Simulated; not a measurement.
# A bilayer of two BAs sheets of the honeycomb type, the upper one turned by 180 degrees about the normal: two sheets slid over each other, part 3 of 4

How does the energy of a bilayer of two BAs sheets of the honeycomb type, the upper one turned by 180 degrees about the normal (4 atoms in the cell) change over two coordinates at once? A grid of runs gives the map.

DFT PBE+D3(BJ), scalar-relativistic, plane waves, PAW. Earlier steps stand in the parts before.

### Step 7. Point (0/6, 0/6) of the map's two axes

input.yaml reads:

```yaml
crystal:
  lattice:
    - [3.3752581874, 0.0, 0.0]
    - [-1.6876290937, 2.9230593346, 0.0]
    - [0.0, 0.0, 17.5]
  atoms:
    - { symbol: B, position: [0.3333333333, 0.6666666667, 0.2571428571] }
    - { symbol: As, position: [0.6666666667, 0.3333333333, 0.2571428571] }
    - { symbol: B, position: [0.3333333333, 0.6666666667, 0.4616571429] }
    - { symbol: As, position: [0.0, 1.0, 0.4616571429] }
basis:
  ecutwfc: 420
kpoints:
  mp_grid: { grid: [9, 9, 1] }
hamiltonian:
  xc: pbe
  dispersion: d3bj
scf:
  occupations: { method: gaussian, width: 0.05 }
output:
  forces: true
  eigenvalues: true
relax:
  adjacent_minimum: "off"
  f_tol: 0.003
  max_steps: 20
  constraints: [{ site: 0 }, { sites: [1, 2, 3], fix: xy }]
efield:
  axis: 3
  dipole_correction: true
  ramp_width: 0.04
```

Run with:

```
dft run input.yaml --threads 4 --pin off --max-ram 12288MiB --backend cpu --events-out ev --progress --plain --runs-dir out
```

What it wrote, cut to the lines that bear on the results:

```text
Warning: RAYON_NUM_THREADS=4 ignored (pool sized by the plan → 4); use --threads N
[...]
Pseudopotentials: kind: paw
Pseudopotential: B, paw, valence charge 3, recommended cutoff 420 eV (normal), B.paw
Pseudopotential: As, paw, valence charge 15, recommended cutoff 420 eV (normal), As.paw
Functional definition: PBE
[...]
Crystal: 4 atoms, lattice volume = 172.656 Å³
[...]
[... band rows left out ...]
[...]
--- Relaxed structure (5 steps of the walk, 4 accepted, 0 SCFs on fresh bases) ---
  F+E_penalty+E_count = -10023.40317816 eV   max|allowed force component| = 1.929e-4 eV/Å
  atoms:
    - { symbol: B, position: [0.3333333333333333, 0.6666666666666666, 0.2571428571] }
    - { symbol: As, position: [0.6666666666666667, 0.3333333333333333, 0.2575591102056984] }
    - { symbol: B, position: [0.3333333333333333, 0.6666666666666666, 0.46559275427762553] }
    - { symbol: As, position: [0.0, 1.0, 0.46518426744708796] }
```

It took 11 s on 4 threads of Arm Neoverse N1, shared host; peak memory 0.43 GiB.

Step by step:

| step | energy from step 1 (eV/cell) | largest force component (eV/Å) |
| --- | --- | --- |
| 1 | 0.0000 | 0.0142 |
| 2 | 0.0007 | 0.0338 |
| 3 | -0.0007 | 0.0061 |
| 4 | -0.0008 | 0.0051 |
| 5 | -0.0008 | 0.0002 |

Step 1 is the start. Step 2 was tried and not accepted.

Atoms 1 (counted from 1; the input counts from 0) are held at their places.

This gives gap on the mesh 0.28 eV (a mesh can miss band crossings, so it may be none).

### Step 8. The run at (2/6, 4/6) of the map's two axes

input.yaml, as its differences from that of step 7:

```diff
@@ -7,5 +7,5 @@
     - { symbol: B, position: [0.3333333333, 0.6666666667, 0.2571428571] }
-    - { symbol: As, position: [0.6666666667, 0.3333333333, 0.2571428571] }
-    - { symbol: B, position: [0.3333333333, 0.6666666667, 0.4616571429] }
-    - { symbol: As, position: [0.0, 1.0, 0.4616571429] }
+    - { symbol: As, position: [0.6666666667, 0.3333333333, 0.2576717551] }
+    - { symbol: B, position: [0.6666666667, 1.3333333333, 0.4762199871] }
+    - { symbol: As, position: [0.3333333333, 1.6666666667, 0.4756526105] }
 basis:
```

Run with:

```
dft run input.yaml --threads 4 --pin off --max-ram 12288MiB --backend cpu --events-out ev --progress --plain --runs-dir out
```

What it wrote:

```text
Warning: RAYON_NUM_THREADS=4 ignored (pool sized by the plan → 4); use --threads N
[... 9 set-up lines as earlier in the session ...]
Crystal: 4 atoms, lattice volume = 172.656 Å³
Basis set: ecut = 420 eV, 3407 PW (Γ), exchange–correlation on 48×48×240 points (8 copies of the dense FFT grid, shifted against one another)
Bands: 22, of which v1, the nominal top of the filled ones, is band 18 counted from 1 (17 counted from 0)
[... 1 set-up line as earlier in the session ...]
Space group: P3m1 (ITA 156), of the structure as read, at distance tolerance 5.6e-5 Å
k-points: 12 of 81 (time reversal used)
[... 8 set-up lines as earlier in the session ...]
SCF iter   1: F=—  HF=-10023.341801 eV  |F-HF|=—  |Δ(HF+E_count)|=         —  Δρ=1.88e-3  dr2=9.91e-3  ethr=1.77e-3  p=-0.000 e·Å  D=-3.91e-6 V/Å  ΔV_dip=0.00 eV  dr2_dipole=4.03e-8  V_vac-E_F(+/−)=4.57/4.57 eV  ⟨swp⟩=6.2  Hψ=1278  notcnv=0
efield: sawtooth ramp at fractional position 0.8467 (placed from the atoms, in the widest stretch of the axis that holds none; the zero of the levels goes with the place), width 0.0400; the density the first Hamiltonian is built on has a dipole p = -0.000 e·Å; the dipole correction subtracts the counter field D = -3.91e-6 V/Å, which shifts the + side's vacuum level by +0.00 eV against the − side's; the planar-averaged density in the ramp window peaks in size at 8.8e-5 e/Å³
preconditioner: auto → none  [insulator: Δε(μ)=1.118 eV  Ē_g=9.563 eV  σ=0.050 eV  W_gap=1.00  n_scr=10 (ndim 8)  ℏωp=11.3 eV  f_vac=0.562  D(μ)=0.00/eV (n_scr^D=0)  ε∞_Penn≈2.4]
SCF iter   2: F=—  HF=-10023.343584 eV  |F-HF|=—  |Δ(HF+E_count)|=   1.78e-3  Δρ=9.47e-4  dr2=4.27e-3  ethr=2.75e-5  p=0.000 e·Å  D=1.41e-4 V/Å  ΔV_dip=-0.00 eV  dr2_dipole=2.85e-7  V_vac-E_F(+/−)=4.69/4.69 eV  ⟨swp⟩=2.2  Hψ=497  notcnv=0
SCF iter   3: F=—  HF=-10023.343156 eV  |F-HF|=—  |Δ(HF+E_count)|=   4.28e-4  Δρ=4.83e-4  dr2=4.82e-4  ethr=1.19e-5  p=-0.000 e·Å  D=-9.77e-5 V/Å  ΔV_dip=0.00 eV  dr2_dipole=1.12e-7  V_vac-E_F(+/−)=4.62/4.61 eV  ⟨swp⟩=2.1  Hψ=343  notcnv=0
SCF iter   4: F=—  HF=-10023.343533 eV  |F-HF|=—  |Δ(HF+E_count)|=   3.77e-4  Δρ=2.13e-4  dr2=6.62e-5  ethr=1.34e-6  p=0.000 e·Å  D=1.65e-4 V/Å  ΔV_dip=-0.00 eV  dr2_dipole=3.72e-7  V_vac-E_F(+/−)=4.63/4.63 eV  ⟨swp⟩=2.1  Hψ=342  notcnv=0
SCF iter   5: F=—  HF=-10023.343585 eV  |F-HF|=—  |Δ(HF+E_count)|=   5.25e-5  Δρ=4.25e-5  dr2=2.64e-6  ethr=1.84e-7  p=-0.000 e·Å  D=-2.07e-4 V/Å  ΔV_dip=0.00 eV  dr2_dipole=5.48e-7  V_vac-E_F(+/−)=4.63/4.63 eV  ⟨swp⟩=2.0  Hψ=366  notcnv=0
SCF iter   6: F=—  HF=-10023.343592 eV  |F-HF|=—  |Δ(HF+E_count)|=   6.73e-6  Δρ=2.08e-5  dr2=4.81e-6  ethr=7.33e-9  p=0.000 e·Å  D=4.40e-4 V/Å  ΔV_dip=-0.01 eV  dr2_dipole=2.58e-6  V_vac-E_F(+/−)=4.63/4.63 eV  ⟨swp⟩=2.7  Hψ=488  notcnv=0
SCF iter   7: F=—  HF=-10023.343592 eV  |F-HF|=—  |Δ(HF+E_count)|=   1.45e-7  Δρ=1.17e-5  dr2=4.70e-7  ethr=7.33e-9  p=-0.000 e·Å  D=-1.00e-4 V/Å  ΔV_dip=0.00 eV  dr2_dipole=1.21e-7  V_vac-E_F(+/−)=4.63/4.63 eV  ⟨swp⟩=2.5  Hψ=501  notcnv=0
SCF iter   8: F=-10023.343592 eV  HF=-10023.343592 eV  |F-HF|=4.88e-8  |Δ(HF+E_count)|=   3.87e-7  Δρ=3.80e-6  dr2=1.80e-8  ethr=6.25e-10  p=-0.000 e·Å  D=-8.47e-6 V/Å  ΔV_dip=0.00 eV  dr2_dipole=2.24e-10  V_vac-E_F(+/−)=4.63/4.63 eV  ⟨swp⟩=7.2  Hψ=1218  notcnv=0
SCF 1 converged in 8 iterations: F = -10023.343592 eV  dr2 = 1.80e-8
relax step   1: F+E_penalty+E_count = -10023.34359174 eV  Δ(F+E_penalty+E_count) = +0.000e0 eV  max|allowed force component| = 6.388e-2 eV/Å  Δτ_max = 0.0000 Å  (8 SCF iters, dr2 threshold 2.25e-7 eV, accepted)
[... 2 set-up lines as earlier in the session ...]
iter 1 solved again at ethr=4.45e-4 eV; its pass at ethr=3.10e-3 eV (dr2=1.60e-1 eV) is discarded
SCF iter   1: F=—  HF=-10023.385134 eV  |F-HF|=—  |Δ(HF+E_count)|=         —  Δρ=9.04e-3  dr2=1.64e-1  ethr=4.45e-4  p=-0.000 e·Å  D=-8.47e-6 V/Å  ΔV_dip=0.00 eV  dr2_dipole=6.00e-3  V_vac-E_F(+/−)=4.58/4.58 eV  ⟨swp⟩=1.0  Hψ=1259  notcnv=0
efield: sawtooth ramp at fractional position 0.8467 (handed on by an earlier solve), width 0.0400; the density the first Hamiltonian is built on has a dipole p = -0.000 e·Å; the dipole correction subtracts the counter field D = -8.47e-6 V/Å, which shifts the + side's vacuum level by +0.00 eV against the − side's; the planar-averaged density in the ramp window peaks in size at 4.3e-7 e/Å³
preconditioner: auto → none  [insulator: Δε(μ)=1.013 eV  Ē_g=9.577 eV  σ=0.050 eV  W_gap=1.00  n_scr=10 (ndim 8)  ℏωp=11.3 eV  f_vac=0.550  D(μ)=0.00/eV (n_scr^D=0)  ε∞_Penn≈2.4]
SCF iter   2: F=—  HF=-10023.373874 eV  |F-HF|=—  |Δ(HF+E_count)|=   1.13e-2  Δρ=3.60e-3  dr2=9.81e-2  ethr=4.45e-4  p=-0.054 e·Å  D=-5.61e-2 V/Å  ΔV_dip=0.98 eV  dr2_dipole=3.03e-2  V_vac-E_F(+/−)=5.32/4.34 eV  ⟨swp⟩=3.5  Hψ=508  notcnv=0
SCF iter   3: F=—  HF=-10023.353127 eV  |F-HF|=—  |Δ(HF+E_count)|=   2.07e-2  Δρ=2.84e-3  dr2=1.76e-2  ethr=2.72e-4  p=0.014 e·Å  D=1.47e-2 V/Å  ΔV_dip=-0.26 eV  dr2_dipole=4.75e-3  V_vac-E_F(+/−)=4.46/4.72 eV  ⟨swp⟩=3.3  Hψ=556  notcnv=0
SCF iter   4: F=—  HF=-10023.351388 eV  |F-HF|=—  |Δ(HF+E_count)|=   1.74e-3  Δρ=1.32e-3  dr2=4.79e-3  ethr=4.90e-5  p=-0.007 e·Å  D=-7.73e-3 V/Å  ΔV_dip=0.14 eV  dr2_dipole=4.59e-4  V_vac-E_F(+/−)=4.59/4.45 eV  ⟨swp⟩=2.3  Hψ=374  notcnv=0
SCF iter   5: F=—  HF=-10023.350719 eV  |F-HF|=—  |Δ(HF+E_count)|=   6.68e-4  Δρ=5.28e-4  dr2=2.17e-4  ethr=1.33e-5  p=-0.000 e·Å  D=-2.53e-4 V/Å  ΔV_dip=0.00 eV  dr2_dipole=4.89e-7  V_vac-E_F(+/−)=4.56/4.55 eV  ⟨swp⟩=2.0  Hψ=325  notcnv=0
SCF iter   6: F=—  HF=-10023.350847 eV  |F-HF|=—  |Δ(HF+E_count)|=   1.27e-4  Δρ=1.41e-4  dr2=2.00e-5  ethr=6.02e-7  p=-0.000 e·Å  D=-4.35e-5 V/Å  ΔV_dip=0.00 eV  dr2_dipole=6.52e-8  V_vac-E_F(+/−)=4.55/4.55 eV  ⟨swp⟩=2.0  Hψ=336  notcnv=0
SCF iter   7: F=—  HF=-10023.350861 eV  |F-HF|=—  |Δ(HF+E_count)|=   1.38e-5  Δρ=2.41e-5  dr2=1.04e-6  ethr=5.55e-8  p=-0.000 e·Å  D=-1.10e-4 V/Å  ΔV_dip=0.00 eV  dr2_dipole=1.58e-8  V_vac-E_F(+/−)=4.56/4.56 eV  ⟨swp⟩=2.0  Hψ=346  notcnv=0
SCF iter   8: F=-10023.350861 eV  HF=-10023.350861 eV  |F-HF|=6.49e-10  |Δ(HF+E_count)|=   6.07e-8  Δρ=6.37e-6  dr2=4.77e-8  ethr=7.08e-10  p=-0.000 e·Å  D=-1.59e-4 V/Å  ΔV_dip=0.00 eV  dr2_dipole=6.17e-10  V_vac-E_F(+/−)=4.56/4.56 eV  ⟨swp⟩=7.2  Hψ=1296  notcnv=0
SCF 2 converged in 8 iterations: F = -10023.350861 eV  dr2 = 4.77e-8
relax step   2: F+E_penalty+E_count = -10023.35086057 eV  Δ(F+E_penalty+E_count) = -7.269e-3 eV  max|allowed force component| = 1.631e-2 eV/Å  Δτ_max = 0.1928 Å  (8 SCF iters, dr2 threshold 2.55e-7 eV, accepted)
SCF iter   1: F=—  HF=-10023.351006 eV  |F-HF|=—  |Δ(HF+E_count)|=         —  Δρ=2.73e-4  dr2=1.26e-4  ethr=8.85e-6  p=-0.000 e·Å  D=-1.59e-4 V/Å  ΔV_dip=0.00 eV  dr2_dipole=2.26e-7  V_vac-E_F(+/−)=4.56/4.56 eV  ⟨swp⟩=2.9  Hψ=615  notcnv=0
efield: sawtooth ramp at fractional position 0.8467 (handed on by an earlier solve), width 0.0400; the density the first Hamiltonian is built on has a dipole p = -0.000 e·Å; the dipole correction subtracts the counter field D = -1.59e-4 V/Å, which shifts the + side's vacuum level by +0.00 eV against the − side's; the planar-averaged density in the ramp window peaks in size at 3.9e-7 e/Å³
preconditioner: auto → none  [insulator: Δε(μ)=1.056 eV  Ē_g=9.575 eV  σ=0.050 eV  W_gap=1.00  n_scr=10 (ndim 8)  ℏωp=11.3 eV  f_vac=0.551  D(μ)=0.00/eV (n_scr^D=0)  ε∞_Penn≈2.4]
SCF iter   2: F=—  HF=-10023.350996 eV  |F-HF|=—  |Δ(HF+E_count)|=   9.35e-6  Δρ=1.06e-4  dr2=6.54e-5  ethr=3.50e-7  p=0.000 e·Å  D=1.85e-4 V/Å  ΔV_dip=-0.00 eV  dr2_dipole=4.49e-7  V_vac-E_F(+/−)=4.55/4.55 eV  ⟨swp⟩=2.4  Hψ=487  notcnv=0
SCF iter   3: F=—  HF=-10023.350984 eV  |F-HF|=—  |Δ(HF+E_count)|=   1.23e-5  Δρ=8.11e-5  dr2=9.10e-6  ethr=1.82e-7  p=-0.000 e·Å  D=-1.30e-4 V/Å  ΔV_dip=0.00 eV  dr2_dipole=1.77e-7  V_vac-E_F(+/−)=4.56/4.56 eV  ⟨swp⟩=2.0  Hψ=319  notcnv=0
SCF iter   4: F=—  HF=-10023.350970 eV  |F-HF|=—  |Δ(HF+E_count)|=   1.43e-5  Δρ=2.73e-5  dr2=1.46e-6  ethr=2.53e-8  p=0.000 e·Å  D=1.64e-4 V/Å  ΔV_dip=-0.00 eV  dr2_dipole=3.81e-7  V_vac-E_F(+/−)=4.56/4.56 eV  ⟨swp⟩=2.0  Hψ=322  notcnv=0
SCF iter   5: F=—  HF=-10023.350970 eV  |F-HF|=—  |Δ(HF+E_count)|=   3.57e-9  Δρ=1.07e-5  dr2=1.60e-7  ethr=4.05e-9  p=-0.000 e·Å  D=-6.90e-5 V/Å  ΔV_dip=0.00 eV  dr2_dipole=3.96e-8  V_vac-E_F(+/−)=4.56/4.56 eV  ⟨swp⟩=2.1  Hψ=340  notcnv=0
SCF iter   6: F=-10023.350970 eV  HF=-10023.350970 eV  |F-HF|=1.67e-9  |Δ(HF+E_count)|=   7.17e-8  Δρ=3.27e-6  dr2=1.43e-8  ethr=4.62e-11  p=-0.000 e·Å  D=-2.01e-5 V/Å  ΔV_dip=0.00 eV  dr2_dipole=8.85e-10  V_vac-E_F(+/−)=4.56/4.56 eV  ⟨swp⟩=4.4  Hψ=1229  notcnv=0
SCF 3 converged in 6 iterations: F = -10023.350970 eV  dr2 = 1.43e-8
relax step   3: F+E_penalty+E_count = -10023.35096974 eV  Δ(F+E_penalty+E_count) = -1.092e-4 eV  max|allowed force component| = 2.810e-3 eV/Å  Δτ_max = 0.0104 Å  (6 SCF iters, dr2 threshold 1.66e-8 eV, accepted)
iter 1 solved again at ethr=4.00e-11 eV; its pass at ethr=3.10e-3 eV (dr2=1.44e-8 eV) is discarded
SCF iter   1: F=—  HF=-10023.350969 eV  |F-HF|=—  |Δ(HF+E_count)|=         —  Δρ=3.29e-6  dr2=1.43e-8  ethr=4.00e-11  p=-0.000 e·Å  D=-2.01e-5 V/Å  ΔV_dip=0.00 eV  dr2_dipole=7.82e-10  V_vac-E_F(+/−)=4.56/4.56 eV  ⟨swp⟩=1.0  Hψ=816  notcnv=0
efield: sawtooth ramp at fractional position 0.8467 (handed on by an earlier solve), width 0.0400; the density the first Hamiltonian is built on has a dipole p = -0.000 e·Å; the dipole correction subtracts the counter field D = -2.01e-5 V/Å, which shifts the + side's vacuum level by +0.00 eV against the − side's; the planar-averaged density in the ramp window peaks in size at 3.9e-7 e/Å³
SCF iter   2: F=-10023.350970 eV  HF=-10023.350970 eV  |F-HF|=2.64e-9  |Δ(HF+E_count)|=   3.16e-7  Δρ=1.69e-6  dr2=5.86e-9  ethr=2.50e-11  p=0.000 e·Å  D=1.02e-7 V/Å  ΔV_dip=-0.00 eV  dr2_dipole=1.58e-9  V_vac-E_F(+/−)=4.56/4.56 eV  ⟨swp⟩=3.0  Hψ=1095  notcnv=0
SCF 4 converged in 2 iterations: F = -10023.350970 eV  dr2 = 5.86e-9
relax step   4: F+E_penalty+E_count = -10023.35096974 eV  Δ(F+E_penalty+E_count) = -1.035e-9 eV  max|allowed force component| = 2.845e-3 eV/Å  Δτ_max = 0.0000 Å  (2 SCF iters, accepted)
SCF converged after 2 iterations
Free energy (F): -10023.350970 eV
Harris-Foulkes:  -10023.350970 eV  (|F-HF|=2.64e-9)
Internal energy: -10023.350970 eV  (E = F + TS)
E sigma→0 (E₀):  -10023.350970 eV
Fermi energy:    0.403227 eV
Dipole field:    D = -0.000057 V/Å  (p = -0.000055 e·Å, saw-weighted, corrected)
Work function:   Φ+ = 4.5610 eV   Φ− = 4.5600 eV
Levels:          The Fermi level and band energies are counted from a zero that moves with the ramp; work functions are not
--- Per-component energies (eV) ---
  E_band       = -805.828263
  E_kinetic    = 299.342955
  E_local      = -16596.467583  (includes V_loc(G=0)·N_el)
  E_nonlocal   = -1315.107493
  E_hartree    = 8291.472405
  E_xc         = -219.740016
  E_vxc        = -230.930472  (∫ρ·V_xc dr)
  E_paw        = -3830.318288  (= ΣΔE_a)
  E_vpaw       = 454.389298  (= ΣTr[D̂ρ^β])
  E_aug_tail   = 0.000009  (compensation charges beyond the density's cutoff)
  E_efield     = 0.000000  (sawtooth field / dipole correction)
  E_vefield    = 0.000189  (∫n·V_field dr)
  E_ewald      = 3348.164954
  E_disp       = -0.697913  (pairwise vdW)
  E_smearing   = -0.000000  (= −TS)
  E_closure    = 0.000000  (closes the sum)
  Σ components = -10023.350970   (vs F -10023.350970, Δ=0.00e0)
--- Forces (eV/Å), atoms counted from 1 ---
  atom   1  B      0.00000000    -0.00000000    -0.00214964
  atom   2  As     0.00000000     0.00000000     0.00284509
  atom   3  B      0.00000000     0.00000000     0.00145873
  atom   4  As     0.00000000    -0.00000000    -0.00210960
  max |Σ_I F_I| component: 4.46e-5 eV/Å
--- Band table (eV; the first three rows and the last of 12) ---
  k-point 0: bands = ["-35.4707", "-35.4705", "-35.4593", "-35.4593", "-35.4591", "-35.4591", "-35.4356", "-35.4356", "-35.4353", "-35.4353", "-13.8846", "-13.7751", "-4.3684", "-3.4619", "-1.5127", "-1.5127", "-1.4744", "-1.4744", "3.6458", "3.7700", "3.9839", "4.4405"]
  k-point 1: bands = ["-35.4700", "-35.4697", "-35.4589", "-35.4587", "-35.4575", "-35.4573", "-35.4361", "-35.4359", "-35.4357", "-35.4355", "-13.7126", "-13.6043", "-4.1725", "-3.2708", "-2.5700", "-2.5164", "-1.8709", "-1.8295", "3.8450", "3.9043", "4.0545", "4.6367"]
  k-point 2: bands = ["-35.4685", "-35.4683", "-35.4574", "-35.4571", "-35.4529", "-35.4526", "-35.4376", "-35.4373", "-35.4360", "-35.4358", "-13.2081", "-13.1038", "-4.5799", "-4.5115", "-3.5921", "-2.7059", "-2.5830", "-2.5371", "3.3488", "3.4893", "4.4940", "4.8959"]
  k-point 11: bands = ["-35.4630", "-35.4628", "-35.4505", "-35.4502", "-35.4469", "-35.4467", "-35.4394", "-35.4391", "-35.4384", "-35.4382", "-10.9150", "-10.9147", "-7.8769", "-7.8767", "-6.0272", "-5.9409", "-0.1253", "-0.1249", "0.9314", "0.9318", "5.7320", "6.6996"]
--- Relaxed structure (4 steps of the walk, 4 accepted, 0 SCFs on fresh bases) ---
  F+E_penalty+E_count = -10023.35096974 eV   max|allowed force component| = 2.845e-3 eV/Å
  atoms:
    - { symbol: B, position: [0.3333333333333333, 0.6666666666666666, 0.2571428571] }
    - { symbol: As, position: [0.6666666666666666, 0.3333333333333333, 0.257342484887671] }
    - { symbol: B, position: [0.6666666666666666, 1.3333333333333333, 0.4866868148443474] }
    - { symbol: As, position: [0.33333333333333337, 1.666666666666667, 0.4864439822151243] }
```

It took 7.9 s on 4 threads of Arm Neoverse N1, shared host; peak memory 0.43 GiB.

The steps of the relaxation:

| step | E - E(step 1) (eV/cell) | largest force component (eV/Å) |
| --- | --- | --- |
| 1 | 0.0000 | 0.0639 |
| 2 | -0.0073 | 0.0163 |
| 3 | -0.0074 | 0.0028 |
| 4 | -0.0074 | 0.0028 |

Step 1 is the start.

This gives gap on the mesh 1.06 eV; ionisation potential 5.09 eV; electron affinity 4.03 eV.

### Step 9. The run at (4/6, 2/6) of the map's two axes

input.yaml, as its differences from that of step 8:

```diff
@@ -8,4 +8,4 @@
     - { symbol: As, position: [0.6666666667, 0.3333333333, 0.2576717551] }
-    - { symbol: B, position: [0.6666666667, 1.3333333333, 0.4762199871] }
-    - { symbol: As, position: [0.3333333333, 1.6666666667, 0.4756526105] }
+    - { symbol: B, position: [1.0, 1.0, 0.4762199871] }
+    - { symbol: As, position: [0.6666666667, 1.3333333333, 0.4756526105] }
 basis:
```

Run with:

```
dft run input.yaml --threads 4 --pin off --max-ram 12288MiB --backend cpu --events-out ev --progress --plain --runs-dir out
```

What it wrote, cut to the lines that bear on the results:

```text
[...]
relax step   5: F+E_penalty+E_count = -10023.36365976 eV  Δ(F+E_penalty+E_count) = -3.809e-5 eV  max|allowed force component| = 1.694e-3 eV/Å  Δτ_max = 0.0142 Å  (9 SCF iters, accepted)
SCF converged after 9 iterations
Free energy (F): -10023.363660 eV
[...]
E sigma→0 (E₀):  -10023.363646 eV
Entropy (-TS):   -0.000028 eV (-0.007 meV/atom)
Fermi energy:    0.641456 eV
[...]
--- Relaxed structure (5 steps of the walk, 5 accepted, 0 SCFs on fresh bases) ---
  F+E_penalty+E_count = -10023.36365976 eV   max|allowed force component| = 1.694e-3 eV/Å
  atoms:
    - { symbol: B, position: [0.3333333333333333, 0.6666666666666666, 0.2571428571] }
    - { symbol: As, position: [0.6666666666666665, 0.33333333333333326, 0.25836374526324923] }
    - { symbol: B, position: [1.0, 1.0, 0.4805255010219536] }
    - { symbol: As, position: [0.6666666666666666, 1.3333333333333333, 0.4793742727589538] }
```

Run time: 11 s. Hardware: 4 threads of Arm Neoverse N1, shared host; peak memory 0.44 GiB.

The relaxation lowered the energy by 0.001 eV over 5 steps; the largest move was 0.08 Å.

From the log: gap on the mesh 0.21 eV (a mesh can miss band crossings, so it may be none).

### Step 10. The same system, input altered

input.yaml reads:

```yaml
crystal:
  lattice:
    - [3.3752581874, 0.0, 0.0]
    - [-1.6876290937, 2.9230593346, 0.0]
    - [0.0, 0.0, 17.5]
  atoms:
    - { symbol: B, position: [0.3333333333, 0.6666666667, 0.2571428571] }
    - { symbol: As, position: [0.6666666667, 0.3333333333, 0.2583637453] }
    - { symbol: B, position: [1.0, 1.0, 0.480525501] }
    - { symbol: As, position: [0.6666666667, 1.3333333333, 0.4793742728] }
basis:
  ecutwfc: 420
kpoints:
  mp_grid: { grid: [9, 9, 1] }
hamiltonian:
  xc: pbe
  dispersion: d3bj
scf:
  occupations: { method: gaussian, width: 0.05 }
  max_iter: 60
output:
  forces: true
  eigenvalues: true
efield:
  axis: 3
  dipole_correction: true
  ramp_width: 0.04
ecutwfc: 400
```

Run with:

```
dft run input.yaml --threads 4 --pin off --max-ram 12288MiB --backend cpu --events-out ev --progress --plain --runs-dir out
```

What it wrote:

```text
Error: YAML parse error: error: line 28 column 1: unknown field `ecutwfc`, expected one of crystal, accuracy, basis, kpoints, hamiltonian, magnetization, projection, total_charge, correlation, batch, efield, external_charges, scf, relax, neb, saddle, md, ramp, phonons, dielectric, real_time, elastic, magnetic_configurations, gw, evaluate, workflow, output, checkpoint, execution
  --> <input>:28:1
   |
26 |   dipole_correction: true
27 |   ramp_width: 0.04
28 | ecutwfc: 400
   | ^ unknown field `ecutwfc`, expected one of crystal, accuracy, basis, kpoints, hamiltonian, magnetization, projection, total_charge, correlation, batch, efield, external_charges, scf, relax, neb, saddle, md, ramp, phonons, dielectric, real_time, elastic, magnetic_configurations, gw, evaluate, workflow, output, checkpoint, execution
```

It took 0.03 s on 4 threads of Arm Neoverse N1, shared host; peak memory 0.022 GiB.

### Step 11. What went wrong

Nothing was computed: the input was turned down at the start. It says: «line 28 column 1: unknown field `ecutwfc`, expected one of crystal, accuracy, basis, kpoints, hamiltonian, magnetization, ...»

Look at the input: ecutwfc is 400. The input holds a keyword that this program doesn't have at that place; such names come from other codes or other sections.

Remedy: delete ecutwfc.

(Part 3 of 4 ends here.)
